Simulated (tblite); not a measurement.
# CH4FInO (SMILES C[O][InH][F]): GFN1-xTB

Aim: the vertical singlet–triplet gap of CH4FInO at GFN1-xTB, from 2 runs. 

The calculation is run with tblite 0.8.0.

35 further runs of the same task are left out: 35 set aside as unsound or not needed.

## (1) The structure to begin with

CH4FInO: 8 atoms, total charge 0, spin state singlet. SMILES: `C[O][InH][F]`. The shape comes from GFN2-xTB, which is rough for such elements, and wasn't checked as a minimum. This is one conformer, not always the lowest.

Bond lengths: C1–O2 1.408 Å, O2–In3 1.972 Å, In3–F4 1.968 Å, C1–H5 1.100 Å, C1–H6 1.095 Å, C1–H7 1.095 Å, In3–H8 1.685 Å. Angles: C1–O2–In3 122.6°, O2–In3–F4 110.5°, O2–C1–H5 112.9°, O2–C1–H6 108.5°, O2–C1–H7 109.4°, O2–In3–H8 124.2°, F4–In3–H8 125.3°, H5–C1–H6 108.3°, H5–C1–H7 108.4°, H6–C1–H7 109.2°.

## (2) Energy and gradient at GFN1-xTB

script.py

```python
import json
import numpy as np
from ase import Atoms
from tblite.ase import TBLite
from ase.units import Debye

molecule = Atoms(
    symbols=["C", "O", "In", "F", "H", "H", "H", "H"],
    positions=[
        [0.177590, 1.297610, -0.080050],
        [0.083200, 0.257850, 0.865090],
        [-0.199030, -1.625240, 0.350290],
        [-0.394760, -1.784870, -1.601200],
        [-0.042770, 0.965760, -1.105680],
        [-0.539820, 2.078950, 0.189890],
        [1.189870, 1.715200, -0.061900],
        [-0.274290, -2.905260, 1.443560],
    ],
)
start = molecule.get_positions()

molecule.calc = TBLite(method="GFN1-xTB", accuracy=0.1, spin_polarization=1.0)
print(f"E: {molecule.get_potential_energy():.6f} eV")
print(f"Dipole: {np.linalg.norm(molecule.get_dipole_moment()) / Debye:.4f} D")
print("Charges:", np.round(molecule.get_charges(), 4))
print("Forces (eV/angstrom):")
for a, F in zip(molecule, molecule.get_forces()):
    print(f"{a.symbol:<2} {F[0]:11.6f} {F[1]:11.6f} {F[2]:11.6f}")
json.dump(dict(energy=molecule.get_potential_energy(), forces=molecule.get_forces().tolist(), dipole=molecule.get_dipole_moment().tolist(), charges=molecule.get_charges().tolist(),
               symbols=molecule.get_chemical_symbols(), start=start.tolist(), final=molecule.positions.tolist()), open("results.json", "w"))
```

On the command line:

```bash
$ python script.py
```

Standard output:

```text
------------------------------------------------------------
  cycle        total energy    energy error   density error
------------------------------------------------------------
      1     -15.41460356980  -1.5480970E+01   3.8912930E-01
      2     -15.63706611494  -2.2246255E-01   1.8434089E-01
      3     -15.64536753691  -8.3014220E-03   7.3825483E-02
      4     -15.64653185378  -1.1643169E-03   2.0721998E-02
      5     -15.64688178941  -3.4993563E-04   4.9885122E-03
      6     -15.64698649914  -1.0470972E-04   8.0100947E-04
      7     -15.64698901860  -2.5194617E-06   1.3719861E-04
      8     -15.64698907861  -6.0011029E-08   5.6341343E-05
      9     -15.64698909001  -1.1404927E-08   1.6580106E-05
     10     -15.64698909123  -1.2132073E-09   9.2901701E-07
------------------------------------------------------------

 total:                                   0.012 sec
E: -425.776260 eV
Dipole: 2.5907 D
Charges: [ 0.1865 -0.5171  0.6499 -0.402   0.0208  0.005   0.004   0.053 ]
Forces (eV/angstrom):
C    -0.047677    0.068858   -0.041801
O    -0.053809   -0.454040   -0.108313
In   -0.090299   -0.700352   -0.002470
F     0.076472    0.103692    0.698777
H     0.027450    0.123623    0.003728
H    -0.027819    0.224631   -0.050234
H     0.097624    0.167746   -0.057811
H     0.018057    0.465841   -0.441878
```

It took 0.37 s on 1 thread of Intel Xeon at 2.50GHz (Skylake/Cascade Lake), shared host.

## (3) The triplet, same level

job.py

```python
"""GFN1-xTB energy and gradient"""
import json
import numpy as np
from tblite.interface import Calculator

symbols = ["C", "O", "In", "F", "H", "H", "H", "H"]
numbers = np.array([6, 8, 49, 9, 1, 1, 1, 1])
positions = np.array([  # bohr
    [0.335596, 2.452128, -0.151273],
    [0.157225, 0.487266, 1.634783],
    [-0.376112, -3.071258, 0.661952],
    [-0.745988, -3.372915, -3.025829],
    [-0.080824, 1.825022, -2.089432],
    [-1.020112, 3.928646, 0.358840],
    [2.248528, 3.241258, -0.116974],
    [-0.518333, -5.490146, 2.727933],
])

tb = Calculator("GFN1-xTB", numbers, positions, charge=0, uhf=2)
tb.set("verbosity", 0)
tb.set("accuracy", 0.1)
tb.add("spin-polarization", 1.0)
result = tb.singlepoint()

print(f"E(total): {result.get('energy') * 627.5095:.8f} kcal/mol")
eps = np.atleast_2d(result.get("orbital-energies")) * 27.211386
occ = np.atleast_2d(result.get("orbital-occupations"))
filled = occ.sum(axis=0) if eps.shape[0] == 1 else occ[0]
homo = np.nonzero(filled > 0.5)[0].max()
print("  MO   occupation   energy/eV")
for i in range(max(0, homo - 4), min(eps.shape[1], homo + 5)):
    print(f"{i + 1:4d} {filled[i]:10.4f} {eps[0, i]:12.4f}")
mu = result.get("dipole") * 2.541746
print(f"dipole: {np.linalg.norm(mu):.4f} D, components " + " ".join(f"{c:.4f}" for c in mu))
q = result.get("charges")
g = result.get("gradient")
print("atom     charge      dE/dx        dE/dy        dE/dz   (Eh/bohr)")
for i, s in enumerate(symbols):
    print(f"{s:<2}{i + 1:<3} {q[i]:9.4f} {g[i, 0]:12.7f} {g[i, 1]:12.7f} {g[i, 2]:12.7f}")
print(f"gradient norm {np.linalg.norm(g):.6f} Eh/bohr")
out = {k: np.asarray(result.get(k)).tolist() for k in ("energy", "gradient", "charges", "dipole", "orbital-energies", "orbital-occupations")}
out.update(symbols=symbols, positions=(positions * 0.529177210903).tolist())
json.dump(out, open("results.json", "w"))
```

On the command line:

```bash
$ python job.py
```

Standard output:

```text
E(total): -9696.89781539 kcal/mol
  MO   occupation   energy/eV
   9     1.0000     -13.0466
  10     1.0000     -12.9359
  11     1.0000     -12.6632
  12     1.0000     -12.5786
  13     1.0000      -6.8215
  14     0.0000      -4.2560
  15     0.0000      -3.8850
  16     0.0000      -3.6639
  17     0.0000      -3.5505
dipole: 2.0085 D, components 0.3090 1.4642 1.3396
atom     charge      dE/dx        dE/dy        dE/dz   (Eh/bohr)
C 1      0.1907   -0.0039084    0.0097897   -0.0227773
O 2     -0.4585   -0.0110312   -0.0872533   -0.0092919
In3      0.5231    0.0017821    0.0016101    0.0346913
F 4     -0.3558    0.0062962    0.0067960    0.0574124
H 5      0.0690    0.0015698    0.0024366   -0.0011559
H 6      0.0372    0.0033672   -0.0019972    0.0032776
H 7      0.0248   -0.0019558   -0.0012227    0.0034128
H 8     -0.0305    0.0038803    0.0698408   -0.0655689
gradient norm 0.149289 Eh/bohr
```

Run time: 0.4 s. Hardware: 1 thread of Intel Xeon at 2.50GHz (Skylake/Cascade Lake), shared host.

## (4) Summary of results

At GFN1-xTB:

```
                                        quantity         value
                           singlet: total energy  -15.64699 Eh
                          singlet: dipole moment        2.59 D
               singlet: largest force on an atom    0.711 eV/Å
                           triplet: total energy  -15.45299 Eh
                          triplet: dipole moment        2.01 D
  triplet: HOMO energy (as the program lists it)      -6.82 eV
  triplet: LUMO energy (as the program lists it)      -4.26 eV
               triplet: largest force on an atom    4.930 eV/Å
vertical energy of the triplet above the singlet      5.279 eV
```

At this shape the triplet lies 5.28 eV (509 kJ/mol) above the singlet. The largest force (singlet) is 0.71 eV/Å: the shape isn't a stationary point for this species at this level.
